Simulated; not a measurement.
# B2PLYP/aug-cc-pVDZ run of GeH2ClF (SMILES [F][GeH2][Cl])

Aim: the vertical ionisation energy of GeH2ClF at B2PLYP/aug-cc-pVDZ, from 2 runs. 

The results are computed with an electronic-structure code.

47 further runs of the same task are left out: 2 that didn't finish, 45 set aside as unsound or not needed.

## 1. Starting point

GeH2ClF: 5 atoms, total charge 0, spin state singlet. As SMILES, `[F][GeH2][Cl]`. The coordinates come from a PBE0-D4/def2-TZVP relaxation.

Bond lengths: F1–Ge2 1.730 Å, Ge2–Cl3 2.133 Å, Ge2–H4 1.528 Å, Ge2–H5 1.528 Å. Angles: F1–Ge2–Cl3 106.4°, F1–Ge2–H4 107.1°, F1–Ge2–H5 107.1°, Cl3–Ge2–H4 109.1°, Cl3–Ge2–H5 109.1°, H4–Ge2–H5 117.4°.

## 2. A single-point energy at B2PLYP/aug-cc-pVDZ

File molecule.yaml:

```yaml
crystal:
  periodic: [false, false, false]
  atoms:
    - {symbol: F, position_ang: [-0.242000, -0.508000, 1.588600]}
    - {symbol: Ge, position_ang: [0.139900, -0.089200, -0.045500]}
    - {symbol: Cl, position_ang: [-1.390300, 1.244900, -0.698900]}
    - {symbol: H, position_ang: [0.067600, -1.375500, -0.867400]}
    - {symbol: H, position_ang: [1.474700, 0.654200, -0.018300]}
basis:
  gaussian: {orbitals: aug-cc-pVDZ}
hamiltonian: {xc: {name: B2PLYP}}
output: {orbitals: {seedname: orbitals}}
correlation: {frozen_orbitals: {Cl: 5, F: 1, Ge: 9, H: 0}}
accuracy: high
```

The run is started by

```
dft run molecule.yaml --threads 1 --pin off --max-ram 3480MiB --events-out events.jsonl --progress --plain --runs-dir runs
```

Standard output:

```text
Warning: RAYON_NUM_THREADS=1 ignored (pool sized by the plan → 1); use --threads N
Functional definition: B2PLYP
  name "B2PLYP"
  parameter a = 0.53
  parameter c = 0.27
  exchange = (1 - a)*b88_x + a*exact_x
  correlation = (1 - c)*lyp_c + c*(mp2_os + mp2_ss)
2113 factors; integrals over basis functions are off by at most 4.4e-9 eV
mean field evaluation 1: about -71769.0979 eV, gradient 3.2e1 eV
mean field evaluation 2: about -71769.1959 eV, gradient 3.2e1 eV
mean field evaluation 4: about -71770.9356 eV, gradient 2.0e0 eV
mean field evaluation 8: about -71770.9524 eV, gradient 8.9e-2 eV
mean field evaluation 16: about -71770.9524 eV, gradient 4.7e-5 eV
mean field -71770.95239556 eV, -2637.5338524382 hartree, gradient 2.5e-8 eV, S^2 0.000000; 0 other end points of the search recorded, 0 dependent functions left out
15 core orbitals not correlated: weight in the atoms' cores, before any rotation towards them, 1.000 or more for the frozen orbitals, at most 0.000 for the correlated occupied ones
reference -71770.95242272 eV, -2637.5338534362 hartree; 15, 15 occupied and 74, 74 virtual orbitals, 2113 factors
second order -15.89438999 eV of doubles, -0.00000000 eV of singles
Total energy: -71775.24390802 eV, -2637.6915626120 hartree
```

Wall time 20 s (1 thread of Arm Neoverse V1, shared host); peak memory 0.38 GiB.

## 3. The doublet cation

File input.yaml:

```yaml
crystal:
  periodic: [false, false, false]
  atoms:
    - {symbol: F, position_ang: [-0.242000, -0.508000, 1.588600]}
    - {symbol: Ge, position_ang: [0.139900, -0.089200, -0.045500]}
    - {symbol: Cl, position_ang: [-1.390300, 1.244900, -0.698900]}
    - {symbol: H, position_ang: [0.067600, -1.375500, -0.867400]}
    - {symbol: H, position_ang: [1.474700, 0.654200, -0.018300]}
basis:
  gaussian: {orbitals: aug-cc-pVDZ}
total_charge: 1
magnetization: {spin_polarized: true, initial_magnetization: 1}
hamiltonian: {xc: {name: B2PLYP}}
correlation: {frozen_orbitals: {Cl: 5, F: 1, Ge: 9, H: 0}}
accuracy: high
output: {orbitals: {seedname: orbitals}}
```

The run is started by

```
dft run input.yaml --threads 1 --pin off --max-ram 3480MiB --events-out events.jsonl --progress --plain --runs-dir runs
```

Standard output:

```text
Warning: RAYON_NUM_THREADS=1 ignored (pool sized by the plan → 1); use --threads N
[... 6 set-up lines as earlier in the session ...]
2113 factors; integrals over basis functions are off by at most 4.4e-9 eV
mean field evaluation 1: about -71752.1605 eV, gradient 4.4e1 eV
mean field evaluation 2: about -71752.1758 eV, gradient 4.4e1 eV
mean field evaluation 4: about -71758.0263 eV, gradient 1.5e1 eV
mean field evaluation 8: about -71759.3433 eV, gradient 6.8e-1 eV
mean field evaluation 16: about -71759.3620 eV, gradient 2.4e-3 eV
mean field evaluation 32: about -71759.3620 eV, gradient 7.0e-6 eV
mean field evaluation 64: about -71736.3303 eV, gradient 2.8e1 eV
mean field -71759.36203272 eV, -2637.1079144600 hartree, gradient 7.5e-8 eV, S^2 0.760127; 6 other end points of the search recorded, 0 dependent functions left out
15 core orbitals not correlated: weight in the atoms' cores, before any rotation towards them, 1.000 or more for the frozen orbitals, at most 0.000 for the correlated occupied ones
reference -71759.36206507 eV, -2637.1079156486 hartree; 15, 14 occupied and 74, 75 virtual orbitals, 2113 factors
second order -15.26251624 eV of doubles, -0.00000000 eV of singles
Total energy: -71763.48294445 eV, -2637.2593551728 hartree
```

Run time: 62 s. Hardware: 1 thread of Arm Neoverse V1, shared host; peak memory 0.72 GiB.

## 4. What came out

At B2PLYP/aug-cc-pVDZ, 15 core orbitals frozen:

| quantity | value |
| --- | --- |
| singlet GeH2ClF: total energy | -2637.69156 Eh |
| singlet GeH2ClF: HOMO energy (SCF part's orbitals) | -10.47 eV |
| singlet GeH2ClF: LUMO energy (SCF part's orbitals) | 0.14 eV |
| singlet GeH2ClF: HOMO–LUMO gap (SCF part's orbitals) | 10.61 eV |
| doublet cation: total energy | -2637.25936 Eh |
| doublet cation: HOMO energy (SCF part's orbitals) (highest over α and β) | -17.46 eV |
| doublet cation: LUMO energy (SCF part's orbitals) (lowest over α and β) | -12.73 eV |
| doublet cation: ⟨S²⟩ | 0.760 |
| vertical ionisation energy (to the doublet cation) | 11.761 eV |

Removing an electron at fixed nuclei costs 11.76 eV (1135 kJ/mol). −ε(HOMO) before ionisation, 10.47 eV, is 1.29 eV below this ionisation energy.
